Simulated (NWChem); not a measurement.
|  | SMILES | formula | geometry optimised at |
|---|---|---|---|
| A | OCCO | C2H6O2 | PBE0/def2-SVP |
| B | FC=C(F)F | C2HF3 | PBE0/def2-SVP |
| C | BrB(Br)Br | BBr3 | PBE0/def2-SVP |
| D | C=C/C=C/C | C5H8 | PBE0/def2-SVP |

### Question
Rank by dipole moment, lowest first, as NWChem gives it at B3LYP/def2-TZVP. Flexible species stand in one conformer each, which need not be the lowest.

### Answer
C (0.00 D), D (0.69 D), B (1.20 D), A (2.60 D)
